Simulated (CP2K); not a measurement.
# Two attempts at CH4AlNS (SMILES C=[N][AlH][SH])

Wanted: the energy of CH4AlNS, AM1.

The calculation is run with CP2K 2026.2.

1 further run of the same task is left out (it didn't finish).

## Step 1: The structure to begin with

The species is CH4AlNS (8 atoms), meant as a singlet with charge 0. SMILES: `C=[N][AlH][SH]`. The shape comes from GFN2-xTB, which is rough for such elements, and wasn't checked as a minimum. This is one conformer, not always the lowest.

Bond lengths: C1–N2 1.249 Å, N2–Al3 1.765 Å, Al3–S4 2.190 Å, C1–H5 1.095 Å, C1–H6 1.095 Å, Al3–H7 1.525 Å, S4–H8 1.334 Å. Angles: C1–N2–Al3 176.3°, N2–Al3–S4 122.4°, N2–C1–H5 122.5°, N2–C1–H6 122.2°, N2–Al3–H7 120.5°, S4–Al3–H7 117.2°, Al3–S4–H8 91.0°, H5–C1–H6 115.3°.

## Step 2: First attempt

File molecule.inp:

```
&FORCE_EVAL
  METHOD QUICKSTEP
  &DFT
    CHARGE -4
    MULTIPLICITY 1
    &QS
      METHOD AM1
      EPS_DEFAULT 1.0E-10
      &SE
        &COULOMB
          CUTOFF [angstrom] 50
          RC_RANGE [angstrom] 0
        &END COULOMB
        &EXCHANGE
          CUTOFF [angstrom] 50
          RC_RANGE [angstrom] 0
        &END EXCHANGE
      &END SE
    &END QS
    &POISSON
      PERIODIC NONE
      POISSON_SOLVER ANALYTIC
    &END POISSON
    &SCF
      SCF_GUESS ATOMIC
      EPS_SCF 1.0E-06
      MAX_SCF 79
      &DIAGONALIZATION
        ALGORITHM STANDARD
      &END DIAGONALIZATION
      &MIXING
        METHOD DIRECT_P_MIXING
        ALPHA 0.4
      &END MIXING
    &END SCF
    &PRINT
      &MOMENTS
        PERIODIC F
        REFERENCE COM
        MAX_MOMENT 1
      &END MOMENTS
      &MO ON
        ENERGIES T
        OCCUPATION_NUMBERS T
        NDIGITS 6
        &EACH
          QS_SCF 0
        &END EACH
        ADD_LAST NUMERIC
      &END MO
      &HIRSHFELD OFF
      &END HIRSHFELD
    &END PRINT
  &END DFT
  &SUBSYS
    &CELL
      ABC [angstrom] 10.8 13.9 10.1
      PERIODIC NONE
    &END CELL
    &COORD
      C     -0.634440     1.950350    -0.170760
      N     -0.113980     0.816980    -0.095100
      Al     0.553360    -0.816620    -0.072110
      S     -0.420770    -2.466120     0.988460
      H     -0.918580     2.404490    -1.125550
      H     -0.831810     2.562320     0.714990
      H      1.838200    -1.137560    -0.829150
      H      0.528030    -3.313850     0.589230
    &END COORD
    &TOPOLOGY
      &CENTER_COORDINATES
      &END CENTER_COORDINATES
    &END TOPOLOGY
  &END SUBSYS
&END FORCE_EVAL

&GLOBAL
  PROJECT molecule
  RUN_TYPE ENERGY
  PRINT_LEVEL MEDIUM
&END GLOBAL
```

Run with:

```console
$ OMP_NUM_THREADS=1 cp2k.psmp -i molecule.inp > molecule.out 2>&1
```

Output:

```text
CP2K| version string:                                       CP2K version 2026.2
[...]
 GLOBAL| Method name                                                        CP2K
[...]
 GLOBAL| Run type                                                         ENERGY
[...]
                             - Atoms:                                          8
[...]
                             - Spherical basis functions:                     20
[...]
 Number of electrons:                                                         26
[...]
     1 P_Mix/Diag. 0.40E+00    0.0     1.00143023       -18.0322586955 -1.80E+01
[...]
    44 DIIS/Diag.  0.25E-06    0.0     0.00000098       -22.2372810534 -4.21E-12
  *** SCF run converged in    44 steps ***
  Core-core repulsion energy [eV]:                           1022.05156985561666
  Core Hamiltonian energy [eV]:                             -1080.23790358063229
  Two-electron integral energy [eV]:                        -1093.84171389050630
  Electronic energy [eV]:                                   -1627.15876052588533
  Total energy [eV]:                                         -605.10719067026878
  Atomic reference energy [eV]:                               634.63670176368885
  Heat of formation [kcal/mol]:                               680.96675697527473
[...]
 SE_DIPOLE| Moment [Debye]          2.14296620       2.49587794      -1.26205342
 SE_DIPOLE| Derivative [a.u.]       0.00000000       0.00000000       0.00000000
 ENERGY| Total FORCE_EVAL ( QS ) energy [hartree]            -22.237281053402750
[...]
```

Run time: 0.48 s. Hardware: 1 thread of Arm Neoverse N1, shared host; peak memory 0.13 GiB.

## Step 3: What went wrong

It ran to the end. The result can't be trusted all the same.

What is wrong: the charge typed isn't that of the species meant. To mend it: charge 0 in place of -4.

## Step 4: Try two

File calc.inp:

```
&GLOBAL
    PROJECT_NAME calc
    RUN_TYPE ENERGY
    PRINT_LEVEL MEDIUM
&END GLOBAL

&FORCE_EVAL
    METHOD Quickstep
    &DFT
        CHARGE 0
        MULTIPLICITY 1
        &QS
            METHOD AM1
            EPS_DEFAULT 1.0E-10
            &SE
                &COULOMB
                    CUTOFF [angstrom] 50
                    RC_RANGE [angstrom] 0
                &END COULOMB
                &EXCHANGE
                    CUTOFF [angstrom] 50
                    RC_RANGE [angstrom] 0
                &END EXCHANGE
            &END SE
        &END QS
        &POISSON
            PERIODIC NONE
            POISSON_SOLVER ANALYTIC
        &END POISSON
        &SCF
            SCF_GUESS ATOMIC
            EPS_SCF 1.0E-06
            MAX_SCF 100
            &DIAGONALIZATION
                ALGORITHM STANDARD
            &END DIAGONALIZATION
            &MIXING
                METHOD DIRECT_P_MIXING
                ALPHA 0.4
            &END MIXING
        &END SCF
        &PRINT
            &MOMENTS
                PERIODIC F
                REFERENCE COM
                MAX_MOMENT 1
            &END MOMENTS
            &MO ON
                ENERGIES T
                OCCUPATION_NUMBERS T
                NDIGITS 6
                &EACH
                    QS_SCF 0
                &END EACH
                ADD_LAST NUMERIC
            &END MO
            &HIRSHFELD OFF
            &END HIRSHFELD
        &END PRINT
    &END DFT
    &SUBSYS
        &CELL
            ABC [angstrom] 10.8 13.9 10.1
            PERIODIC NONE
        &END CELL
        &COORD
            C     -0.634440     1.950350    -0.170760
            N     -0.113980     0.816980    -0.095100
            Al     0.553360    -0.816620    -0.072110
            S     -0.420770    -2.466120     0.988460
            H     -0.918580     2.404490    -1.125550
            H     -0.831810     2.562320     0.714990
            H      1.838200    -1.137560    -0.829150
            H      0.528030    -3.313850     0.589230
        &END COORD
        &TOPOLOGY
            &CENTER_COORDINATES
            &END CENTER_COORDINATES
        &END TOPOLOGY
    &END SUBSYS
&END FORCE_EVAL
```

Run with:

```console
$ OMP_NUM_THREADS=1 cp2k.psmp calc.inp > calc.out
```

Output:

```text
CP2K| version string:                                       CP2K version 2026.2
[...]
 GLOBAL| Method name                                                        CP2K
[...]
 GLOBAL| Run type                                                         ENERGY
[...]
                             - Atoms:                                          8
[...]
                             - Spherical basis functions:                     20
[...]
 Number of electrons:                                                         22
[...]
     1 P_Mix/Diag. 0.40E+00    0.0     0.74468400       -18.4358397229 -1.84E+01
[...]
    18 DIIS/Diag.  0.33E-06    0.0     0.00000095       -23.3062049072 -3.26E-10
  *** SCF run converged in    18 steps ***
  Core-core repulsion energy [eV]:                           1022.05156985561666
  Core Hamiltonian energy [eV]:                              -999.61443825706431
  Two-electron integral energy [eV]:                        -1313.26243913826988
  Electronic energy [eV]:                                   -1656.24565782619925
  Total energy [eV]:                                         -634.19408797058259
  Atomic reference energy [eV]:                               634.63670176368885
  Heat of formation [kcal/mol]:                                10.20691735567659
[...]
 SE_DIPOLE| Moment [Debye]         -0.70500220      -1.37355984       1.03906934
 SE_DIPOLE| Derivative [a.u.]       0.00000000       0.00000000       0.00000000
 ENERGY| Total FORCE_EVAL ( QS ) energy [hartree]            -23.306204907244371
[...]
```

Run time: 0.43 s. Hardware: 1 thread of Arm Neoverse N1, shared host; peak memory 0.13 GiB.

## Step 5: Summary of results

At AM1:

```
         quantity          value
     total energy   -23.30620 Eh
    dipole moment         1.86 D
      HOMO energy       -8.97 eV
heat of formation  10.2 kcal/mol
```
